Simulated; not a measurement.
**ZnBr2 (fluorite type): Wannier inputs, tried as typed**

Aim: run 3 Wannier inputs for ZnBr2 (fluorite type) as typed, and read from each log whether it ends well.

Program: an electronic-structure code. Level of theory: plane waves, PAW; the settings change from run to run, as each input shows. These are calculated values, not measurements.

1 further run of the same task is left out (it didn't finish). Runs told in other sessions of the task aren't counted.

### Step 1. The starting structure

It takes space group Fm-3m (No. 225, cubic). Conventional cell: a = 6.692 Å, b = 6.692 Å, c = 6.692 Å, α = 90.00°, β = 90.00°, γ = 90.00°. Zn (site symmetry m-3m) is surrounded by 8 Br at 2.90 Å. Br (site symmetry -43m) is surrounded by 4 Zn at 2.90 Å.

As a file:

```
Zn Br
1.0
     0.00000    3.34598    3.34598
     3.34598    0.00000    3.34598
     3.34598    3.34598    0.00000
Zn Br
1 2
Direct
  0.00000 0.00000 0.00000
  0.25000 0.25000 0.25000
  0.75000 0.75000 0.75000
```

Cell and atoms come from an earlier r2SCAN relaxation.

### Step 2. Run 1

input.yaml reads:

```yaml
crystal:
  lattice:
    - [0.0, 3.3459756186, 3.3459756186]
    - [3.3459756186, 0.0, 3.3459756186]
    - [3.3459756186, 3.3459756186, 0.0]
  atoms:
    - { symbol: Zn, position: [0.0, 0.0, 0.0] }
    - { symbol: Br, position: [0.25, 0.25, 0.25] }
    - { symbol: Br, position: [0.75, 0.75, 0.75] }
kpoints:
  mp_grid: { grid: [6, 6, 6] }
  band_path:
    path:
      - [[0.0, 0.0, 0.0], [0.5, 5.710634894364e-36, 0.5], [0.625, 0.25, 0.625]]
      - [[0.375, 0.375, 0.75], [0.0, 0.0, 0.0], [0.5, 0.5, 0.5], [0.5, 0.25, 0.75], [0.5, 5.710634894364e-36, 0.5]]
    npoints: 10
hamiltonian:
  xc: pbe
scf:
  occupations: { method: fermi_dirac, width: 0.02 }
  n_extra_bands: 11
output:
  forces: false
  stress: false
  eigenvalues: true
  wannier:
    kmesh: [4, 4, 4]
    projections: [{ species: Zn, l: d, shell: 3 }, { species: Br, l: p, shell: 4 }]
    minimise: true
    write_hr: true
    conv_tol: 1.0e-08
    max_iter: 3000
    disentanglement: { window: [-5.1, 13.9], frozen_window: [-1.1, 5.9] }
  write_density: true
  write_potential: true
  elf: true
  volumetric_format: npy
```

The run is started by

```sh
$ dft run input.yaml --threads 4 --pin off --max-ram 3686MiB --backend cpu --events-out ev --progress --plain --runs-dir out
```

What it wrote:

```text
Warning: RAYON_NUM_THREADS=4 ignored (pool sized by the plan → 4); use --threads N
scf.n_extra_bands = 11 over 13 filled bands (N_el = 26.0): the run solves 24 bands
Engine: dft, aarch64-unknown-linux-gnu
Pseudopotentials: kind: paw
Pseudopotential: Zn, paw, valence charge 12, recommended cutoff 420 eV (normal), Zn.paw
Pseudopotential: Br, paw, valence charge 7, recommended cutoff 420 eV (normal), Br.paw
Functional definition: PBE
  parameter kappa = 0.804
  parameter beta = 0.06672455060314922
  exchange = pbe_x(kappa = kappa, mu = beta*pi^2/3)
  correlation = pbe_c(beta = beta)
Crystal: 3 atoms, lattice volume = 74.920 Å³
Basis set: ecut = 420 eV, 1459 PW (Γ)
Bands: 24, of which v1, the nominal top of the filled ones, is band 13 counted from 1 (12 counted from 0)
Symmetry: 48 space group operations
Space group: Fm-3m (ITA 225), of the structure as read, at distance tolerance 4.2e-5 Å
k-points: 16 of 216
Non-local potential: Zn, projectors of the file, l = 0: 2, l = 1: 2, l = 2: 3, l = 3: 1
Non-local potential: Br, projectors of the file, l = 0: 2, l = 1: 2, l = 2: 2
PAW form: soft (Blöchl's): semilocal exchange-correlation on the pseudo side does not see the compensation charge
PAW one-centre angular grid: Zn, 590 points (default); XC on 64 Gauss nodes
PAW one-centre angular grid: Br, 110 points (default); XC on 64 Gauss nodes
Initial density: superposition of atomic densities (neutral atoms: chi_scale 0, normalization atom), corrected by the library's trained network
Initial wavefunctions: pseudopotential atomic-orbital guess
Functional: x = pbe(κ = 0.804, μ = 0.2195149727645171), c = pbe(β = 0.06672455060314922)
SCF iter   1: F=—  HF=-8886.321668 eV  |F-HF|=—  |Δ(HF+E_count)|=         —  Δρ=2.81e-3  dr2=4.42e-3  ethr=1.77e-3  ⟨swp⟩=6.9  Hψ=1889  notcnv=0  defer=19
preconditioner: auto → none  [insulator: Δε(μ)=0.825 eV  Ē_g=14.982 eV  σ=0.020 eV  W_gap=0.69  n_scr=14 (ndim 8)  ℏωp=21.9 eV  f_vac=0.056  D(μ)=0.33/eV (n_scr^D=0)  ε∞_Penn≈3.1]
SCF iter   2: F=—  HF=-8886.320675 eV  |F-HF|=—  |Δ(HF+E_count)|=   9.92e-4  Δρ=6.46e-4  dr2=1.92e-4  ethr=1.70e-5  ⟨swp⟩=2.1  Hψ=803  notcnv=0  defer=88
SCF iter   3: F=—  HF=-8886.320586 eV  |F-HF|=—  |Δ(HF+E_count)|=   8.94e-5  Δρ=3.66e-4  dr2=7.65e-5  ethr=7.37e-7  ⟨swp⟩=2.1  Hψ=546  notcnv=0  defer=88
SCF iter   4: F=—  HF=-8886.320633 eV  |F-HF|=—  |Δ(HF+E_count)|=   4.65e-5  Δρ=1.26e-4  dr2=1.35e-5  ethr=2.94e-7  ⟨swp⟩=2.0  Hψ=490  notcnv=0  defer=88
SCF iter   5: F=—  HF=-8886.320641 eV  |F-HF|=—  |Δ(HF+E_count)|=   8.84e-6  Δρ=4.38e-5  dr2=9.84e-7  ethr=5.19e-8  ⟨swp⟩=2.0  Hψ=453  notcnv=0  defer=88
SCF iter   6: F=—  HF=-8886.320643 eV  |F-HF|=—  |Δ(HF+E_count)|=   1.65e-6  Δρ=1.40e-5  dr2=1.16e-7  ethr=3.78e-9  ⟨swp⟩=2.0  Hψ=505  notcnv=0  defer=88
SCF iter   7: F=-8886.320643 eV  HF=-8886.320643 eV  |F-HF|=2.14e-8  |Δ(HF+E_count)|=   2.30e-8  Δρ=7.01e-6  dr2=2.76e-8  ethr=3.85e-10  ⟨swp⟩=7.8  Hψ=1408  notcnv=0
SCF 1 converged in 7 iterations: F = -8886.320643 eV  dr2 = 2.76e-8
NSCF: frozen V_eff on 62 k-points
NSCF: frozen V_eff on 11 k-points
WARN: eigensolver did not converge in 5 slots of this pass, the one above among them; of largest residual over every band (k=7): 1 band(s) unlocked (lowest unlocked band 23, counted from 0; max residual 2.37e-2 eV among the unlocked bands, 2.37e-2 eV over every band); of lowest unlocked band (k=2): band 22
the Wannier pass solved 11 of the 64 points of its mesh, and has the states at the others by symmetry: states obtained by the crystal's operations at points that were solved too leave a residual of 2.41e-13 eV (read by the count's bands and the next), within 6.67e-6 eV
SCF converged after 7 iterations
Free energy (F): -8886.320643 eV
Harris-Foulkes:  -8886.320643 eV  (|F-HF|=2.14e-8)
Internal energy: -8886.320215 eV  (E = F + TS)
E sigma→0 (E₀):  -8886.320429 eV
Entropy (-TS):   -0.000428 eV (-0.143 meV/atom)
Fermi energy:    4.914845 eV
--- Per-component energies (eV) ---
  E_band       = -26.798430
  E_kinetic    = 396.591646
  E_local      = -2411.060639  (includes V_loc(G=0)·N_el)
  E_nonlocal   = 760.756981
  E_hartree    = 956.492580
  E_xc         = -662.988774
  E_vxc        = -255.047767  (∫ρ·V_xc dr)
  E_paw        = -6327.570542  (= ΣΔE_a)
  E_vpaw       = -431.028310  (= ΣTr[D̂ρ^β])
  E_aug_tail   = -0.000332  (compensation charges beyond the density's cutoff)
  E_ewald      = -1598.541136
  E_smearing   = -0.000428  (= −TS)
  E_closure    = 0.000000  (closes the sum)
  Σ components = -8886.320643   (vs F -8886.320643, Δ=0.00e0)
--- Band table (eV; the first three rows and the last of 16) ---
  k-point 0: bands = ["-10.2628", "-8.4945", "-1.9204", "-1.9204", "-1.9204", "-1.7274", "-1.7274", "2.1520", "2.1520", "2.1520", "3.7450", "3.7450", "3.7450", "4.5233", "9.0194", "9.0194", "9.0194", "12.5430", "12.5430", "13.0493", "19.6879", "19.6879", "19.6879", "21.6074"]
  k-point 1: bands = ["-10.1454", "-8.6180", "-1.9022", "-1.9022", "-1.8456", "-1.7291", "-1.7291", "1.7842", "2.1404", "2.1404", "2.7606", "3.5291", "3.5291", "5.8646", "9.3186", "9.4207", "9.4207", "13.0961", "13.0961", "14.0198", "17.6315", "18.7195", "18.7195", "21.7030"]
  k-point 2: bands = ["-9.8247", "-8.9463", "-1.8699", "-1.8699", "-1.7273", "-1.7273", "-1.7261", "1.0192", "2.1609", "2.1609", "2.2623", "3.0875", "3.0875", "6.9374", "10.4572", "10.4572", "10.7403", "14.2912", "14.2912", "14.4764", "16.8961", "16.8961", "17.4156", "19.4414"]
  k-point 15: bands = ["-9.4610", "-9.1897", "-1.7963", "-1.7822", "-1.7621", "-1.7278", "-1.6991", "-0.6028", "0.5871", "1.5472", "3.3138", "4.6439", "4.8134", "6.4219", "10.8551", "11.0372", "12.1724", "13.8588", "15.0448", "15.1017", "16.2443", "16.6217", "17.3379", "18.1877"]
Error: a combination of the trial orbitals is all but absent from the optimal subspace at ik = 0: its weight there is 2.4e-15 of the largest combination's or less, which the computation cannot tell from zero, so that the projections give no starting gauge (the trial orbitals are those of output.wannier.projections, and ik = 0 is k-point 1 of the .win and .amn files); move output.wannier.disentanglement.frozen_window, whose bands are always kept in the subspace
```

Run time: 1.9 s. Hardware: 4 threads of Arm Neoverse V2, shared host; peak memory 0.33 GiB.

Diagnosis: The run stopped with an error. Some combination of the trial orbitals has almost no weight, at one k point, in the states chosen from the window. Fix: choose trial orbitals that match the bands, or move the windows as the message advises.

### Step 3. Run 2

Changes to input.yaml since step 2:

```diff
@@ -17,3 +17,3 @@
 hamiltonian:
-  xc: pbe
+  xc: r2scan
 scf:
@@ -32,6 +32,2 @@
     max_iter: 3000
-    disentanglement: { window: [-5.1, 13.9], frozen_window: [-1.1, 5.9] }
-  write_density: true
-  write_potential: true
-  elf: true
-  volumetric_format: npy
+    disentanglement: { window: [-5.41, 13.78], frozen_window: [-1.41, 5.78] }
```

The run is started by

```sh
$ dft run input.yaml --threads 4 --pin off --max-ram 3686MiB --backend cpu --events-out ev --progress --plain --runs-dir out
```

What it wrote:

```text
Warning: RAYON_NUM_THREADS=4 ignored (pool sized by the plan → 4); use --threads N
scf.n_extra_bands = 11 over 13 filled bands (N_el = 26.0): the run solves 24 bands
[... 2 set-up lines as earlier in the session ...]
Pseudopotential: Zn, paw, valence charge 12, recommended cutoff 500 eV (meta_gga), Zn.paw
Pseudopotential: Br, paw, valence charge 7, recommended cutoff 500 eV (meta_gga), Br.paw
Functional definition: r2SCAN
  parameter k0 = 0.174
  parameter k1 = 0.065
  parameter a1 = 4.9479
  exchange = r2scan_x(k0 = k0, k1 = k1, a1 = a1)
  correlation = r2scan_c
Crystal: 3 atoms, lattice volume = 74.920 Å³
Basis set: ecut = 500 eV, 1917 PW (Γ), exchange–correlation on 144×144×144 points (64 copies of the dense FFT grid, shifted against one another)
Bands: 24, of which v1, the nominal top of the filled ones, is band 13 counted from 1 (12 counted from 0)
[... 2 set-up lines as earlier in the session ...]
k-points: 16 of 216
[... 3 set-up lines as earlier in the session ...]
PAW frozen core: Zn, regenerated for the run's functional (the file was generated under x = pbe(κ = 0.804, μ = 0.2195149727645171), c = pbe(β = 0.06672455060314922))
PAW frozen core: Br, regenerated for the run's functional (the file was generated under x = pbe(κ = 0.804, μ = 0.2195149727645171), c = pbe(β = 0.06672455060314922))
PAW one-centre angular grid: Zn, 590 points (default); XC on 261 of its mesh's 2673 points in the sphere
PAW one-centre angular grid: Br, 302 points (default); XC on 160 Gauss nodes
[... 2 set-up lines as earlier in the session ...]
Functional: x = r2scan, c = r2scan; τ floored in thin density (d = 2e-4 eV/Å³)
SCF iter   1: F=—  HF=-8912.655073 eV  |F-HF|=—  |Δ(HF+E_count)|=         —  Δρ=1.41e-2  dr2=9.69e-2  dr2_τ=7.17e-3  ethr=1.77e-3  ⟨swp⟩=6.6  Hψ=2018  notcnv=0  defer=15
preconditioner: auto → none  [insulator: Δε(μ)=0.309 eV  Ē_g=15.911 eV  σ=0.020 eV  W_gap=1.00  n_scr=14 (ndim 8)  ℏωp=21.9 eV  f_vac=0.057  D(μ)=0.00/eV (n_scr^D=0)  ε∞_Penn≈2.9]
SCF iter   2: F=—  HF=-8912.642566 eV  |F-HF|=—  |Δ(HF+E_count)|=   1.25e-2  Δρ=1.66e-3  dr2=1.81e-3  dr2_τ=5.43e-4  ethr=3.73e-4  ⟨swp⟩=2.0  Hψ=780  notcnv=0  defer=85
SCF iter   3: F=—  HF=-8912.642360 eV  |F-HF|=—  |Δ(HF+E_count)|=   2.05e-4  Δρ=2.40e-3  dr2=1.92e-3  dr2_τ=2.18e-5  ethr=6.97e-6  ⟨swp⟩=3.0  Hψ=616  notcnv=0  defer=85
SCF iter   4: F=—  HF=-8912.642249 eV  |F-HF|=—  |Δ(HF+E_count)|=   1.12e-4  Δρ=3.10e-4  dr2=1.34e-4  dr2_τ=1.21e-5  ethr=6.97e-6  ⟨swp⟩=2.0  Hψ=563  notcnv=0  defer=85
SCF iter   5: F=—  HF=-8912.642198 eV  |F-HF|=—  |Δ(HF+E_count)|=   5.07e-5  Δρ=3.70e-5  dr2=9.43e-7  dr2_τ=6.59e-8  ethr=5.15e-7  ⟨swp⟩=2.6  Hψ=736  notcnv=0  defer=85
SCF iter   6: F=—  HF=-8912.642197 eV  |F-HF|=—  |Δ(HF+E_count)|=   9.65e-7  Δρ=9.70e-6  dr2=6.69e-8  dr2_τ=8.04e-9  ethr=3.85e-10  ⟨swp⟩=8.9  Hψ=1798  notcnv=0
SCF iter   7: F=-8912.642197 eV  HF=-8912.642197 eV  |F-HF|=5.35e-10  |Δ(HF+E_count)|=   1.37e-8  Δρ=1.31e-6  dr2=1.08e-9  dr2_τ=3.53e-11  ethr=2.57e-10  ⟨swp⟩=1.1  Hψ=934  notcnv=0
SCF 1 converged in 7 iterations: F = -8912.642197 eV  dr2 = 1.08e-9
NSCF: frozen V_eff on 62 k-points
NSCF: frozen V_eff on 11 k-points
WARN: eigensolver did not converge in 5 slots of this pass, the one above among them; of largest residual over every band (k=8): 2 band(s) unlocked (lowest unlocked band 22, counted from 0; max residual 1.06e-1 eV among the unlocked bands, 1.06e-1 eV over every band); of lowest unlocked band (k=2): band 22
the Wannier pass solved 11 of the 64 points of its mesh, and has the states at the others by symmetry: states obtained by the crystal's operations at points that were solved too leave a residual of 2.78e-13 eV (read by the count's bands and the next), within 6.67e-6 eV
SCF converged after 7 iterations
Free energy (F): -8912.642197 eV
Harris-Foulkes:  -8912.642197 eV  (|F-HF|=5.35e-10)
Internal energy: -8912.642165 eV  (E = F + TS)
E sigma→0 (E₀):  -8912.642181 eV
Entropy (-TS):   -0.000032 eV (-0.011 meV/atom)
Fermi energy:    4.692474 eV
--- Per-component energies (eV) ---
  E_band       = -40.207373
  E_kinetic    = 397.601403
  E_local      = -2417.031896  (includes V_loc(G=0)·N_el)
  E_nonlocal   = 764.370112
  E_hartree    = 961.152148
  E_xc         = -622.335761
  E_vxc        = -277.552886  (∫ρ·V_xc dr)
  E_paw        = -6397.357981  (= ΣΔE_a)
  E_vpaw       = -443.441587  (= ΣTr[D̂ρ^β])
  E_aug_tail   = -0.000047  (compensation charges beyond the density's cutoff)
  E_vtau       = 13.543416  (kinetic-family band-sum trace: ∫τ·v_τ [+ j·A + Jᵃ·Aᵃ] dr)
  E_ewald      = -1598.541136
  E_core_change = -0.499006  (= ΣΔE_core)
  E_smearing   = -0.000032  (= −TS)
  E_closure    = -0.000000  (closes the sum)
  Σ components = -8912.642197   (vs F -8912.642197, Δ=0.00e0)
--- Band table (eV; the first three rows and the last of 16) ---
  k-point 0: bands = ["-11.0765", "-9.2210", "-2.5353", "-2.5353", "-2.5353", "-2.3443", "-2.3443", "1.7502", "1.7502", "1.7502", "3.4028", "3.4028", "3.4028", "4.7765", "9.1789", "9.1789", "9.1789", "12.8594", "12.8594", "13.0457", "20.2261", "20.2261", "20.2261", "22.0171"]
  k-point 1: bands = ["-10.9545", "-9.3522", "-2.5180", "-2.5180", "-2.4613", "-2.3459", "-2.3459", "1.4294", "1.7464", "1.7464", "2.5341", "3.1839", "3.1839", "5.9574", "9.4768", "9.5939", "9.5939", "13.4266", "13.4266", "14.0561", "18.0340", "19.1567", "19.1567", "22.2257"]
  k-point 2: bands = ["-10.6204", "-9.6995", "-2.4870", "-2.4870", "-2.3448", "-2.3446", "-2.3446", "0.7549", "1.7867", "1.7867", "1.9533", "2.7300", "2.7300", "7.0291", "10.6757", "10.6757", "10.9282", "14.6151", "14.6295", "14.6295", "17.2698", "17.2698", "17.7817", "20.0133"]
  k-point 15: bands = ["-10.2425", "-9.9571", "-2.4044", "-2.4030", "-2.3833", "-2.3441", "-2.3182", "-0.9498", "0.1821", "1.1774", "2.9854", "4.3171", "4.4946", "6.5161", "11.1241", "11.2337", "12.5549", "14.1305", "15.4854", "15.5032", "16.5912", "16.9319", "17.7387", "18.5265"]
Error: a combination of the trial orbitals is all but absent from the optimal subspace at ik = 0: its weight there is 2.4e-15 of the largest combination's or less, which the computation cannot tell from zero, so that the projections give no starting gauge (the trial orbitals are those of output.wannier.projections, and ik = 0 is k-point 1 of the .win and .amn files); move output.wannier.disentanglement.frozen_window, whose bands are always kept in the subspace
```

It took 3.7 s on 4 threads of Arm Neoverse V2, shared host; peak memory 0.49 GiB.

Diagnosis: It ended in an error. Some combination of the trial orbitals has almost no weight, at one k point, in the states chosen from the window. To mend it, choose trial orbitals that match the bands, or move the windows as the message advises.

### Step 4. Run 3

Changes to input.yaml since step 3:

```diff
@@ -17,6 +17,6 @@
 hamiltonian:
-  xc: r2scan
+  xc: pbe
 scf:
   occupations: { method: fermi_dirac, width: 0.02 }
-  n_extra_bands: 11
+  n_extra_bands: 6
 output:
@@ -27,3 +27,3 @@
     kmesh: [4, 4, 4]
-    projections: [{ species: Zn, l: d, shell: 3 }, { species: Br, l: p, shell: 4 }]
+    projections: [{ species: Si, l: p }]
     minimise: true
@@ -31,3 +31,2 @@
     conv_tol: 1.0e-08
-    max_iter: 3000
-    disentanglement: { window: [-5.41, 13.78], frozen_window: [-1.41, 5.78] }
+    max_iter: 1000
```

The run is started by

```sh
$ dft run input.yaml --threads 4 --pin off --max-ram 3686MiB --backend cpu --events-out ev --progress --plain --runs-dir out
```

What it wrote:

```text
Error: inconsistent input (output.wannier.projections[].species, crystal.atoms): output.wannier: Si is not a species of this cell
```

It took 0.05 s on 4 threads of Arm Neoverse V2, shared host; peak memory 0.076 GiB.

What is wrong: The program refused the input. The projections name an element that isn't in the cell. To mend it, name an element of the cell.

### Step 5. Summary

| run | settings | ended | fault | time |
| --- | --- | --- | --- | --- |
| 1 | PBE, 11 functions, 4×4×4, window -5.1 to 13.9 eV, frozen -1.1 to 5.9 eV | stopped by an error | some combination of the trial orbitals has almost no weight, at one k point, in the states chosen from the window | 1.9 s |
| 2 | r2SCAN, 11 functions, 4×4×4, window -5.41 to 13.78 eV, frozen -1.41 to 5.78 eV | stopped by an error | some combination of the trial orbitals has almost no weight, at one k point, in the states chosen from the window | 3.7 s |
| 3 | PBE, 0 functions, 4×4×4 | refused | the projections name an element that isn't in the cell | 0.05 s |

**Reading.** 2 stopped by an error, 1 refused. No run passed without a fault or warning, so no result is quoted.
